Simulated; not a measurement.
# AlOs: the cost of one run

Computed with an electronic-structure code (DFT PBEsol, scalar-relativistic, plane waves, PAW, unless a step's input says otherwise).

### Step 1. The starting structure

Symmetry: P4mm, No. 99, tetragonal system. Conventional cell: a = 2.998 Å, b = 2.998 Å, c = 28.493 Å, α = 90.00°, β = 90.00°, γ = 90.00°. Os (site symmetry 4mm) is surrounded by 4 Al at 2.60 Å. Al (site symmetry 4mm) is surrounded by 8 Os at 2.60 Å. Around Os (site symmetry 4mm) lie 8 Al at 2.60 Å. Al (site symmetry 4mm) has 4 Os at 2.60 Å as nearest neighbours.

Structure file:

```cif
data_structure
_symmetry_space_group_name_H-M 'P 1'
_symmetry_Int_Tables_number 1
_cell_length_a 2.9979
_cell_length_b 2.9979
_cell_length_c 28.4927
_cell_angle_alpha 90.000
_cell_angle_beta 90.000
_cell_angle_gamma 90.000
_cell_volume 256.08
loop_
_atom_site_label
_atom_site_type_symbol
_atom_site_fract_x
_atom_site_fract_y
_atom_site_fract_z
_atom_site_occupancy
Os1 Os 0.50000 0.50000 0.31587 1
Al1 Al 0.00000 0.00000 0.36848 1
Os2 Os 0.50000 0.50000 0.42109 1
Al2 Al 0.00000 0.00000 0.47370 1
Os3 Os 0.50000 0.50000 0.52630 1
Al3 Al 0.00000 0.00000 0.57891 1
Os4 Os 0.50000 0.50000 0.63152 1
Al4 Al 0.00000 0.00000 0.68413 1
```

Slab cut from the bulk at the bulk's listed lattice constants, lower half held.

### Step 2. Relaxing the atoms

Contents of input.yaml:

```yaml
crystal:
  lattice:
    - [2.99791198, 0.0, 0.0]
    - [0.0, 2.99791198, 0.0]
    - [0.0, 0.0, 28.492691947]
  atoms:
    - { symbol: Os, position: [0.5, 0.5, 0.3158704701] }
    - { symbol: Al, position: [0.0, 0.0, 0.3684789101] }
    - { symbol: Os, position: [0.5, 0.5, 0.42108734] }
    - { symbol: Al, position: [0.0, 0.0, 0.47369578] }
    - { symbol: Os, position: [0.5, 0.5, 0.52630422] }
    - { symbol: Al, position: [0.0, 0.0, 0.57891266] }
    - { symbol: Os, position: [0.5, 0.5, 0.6315210899] }
    - { symbol: Al, position: [0.0, 0.0, 0.6841295299] }
basis:
  ecutwfc: 420.0
  fft_grid_basis: typed
kpoints:
  mp_grid: { grid: [9, 9, 1] }
hamiltonian:
  xc: pbesol
  pseudopotentials: { kind: paw }
scf:
  occupations: { method: gaussian, width: 0.1 }
output:
  forces: true
  eigenvalues: true
efield:
  axis: 3
  dipole_correction: true
  ramp_width: 0.04
relax:
  adjacent_minimum: "off"
  f_tol: 0.04
  max_steps: 40
  constraints: [{ sites: [0, 1, 2, 3] }]
```

Launch:

```bash
$ dft run input.yaml --threads 1 --pin off --max-ram 2211MiB --backend cpu --events-out ev --progress --plain --runs-dir out
```

Q: Estimate wall time and peak memory on 1 thread of Arm Neoverse V1, shared host.

About 2 min, with a peak of 0.48 GiB.
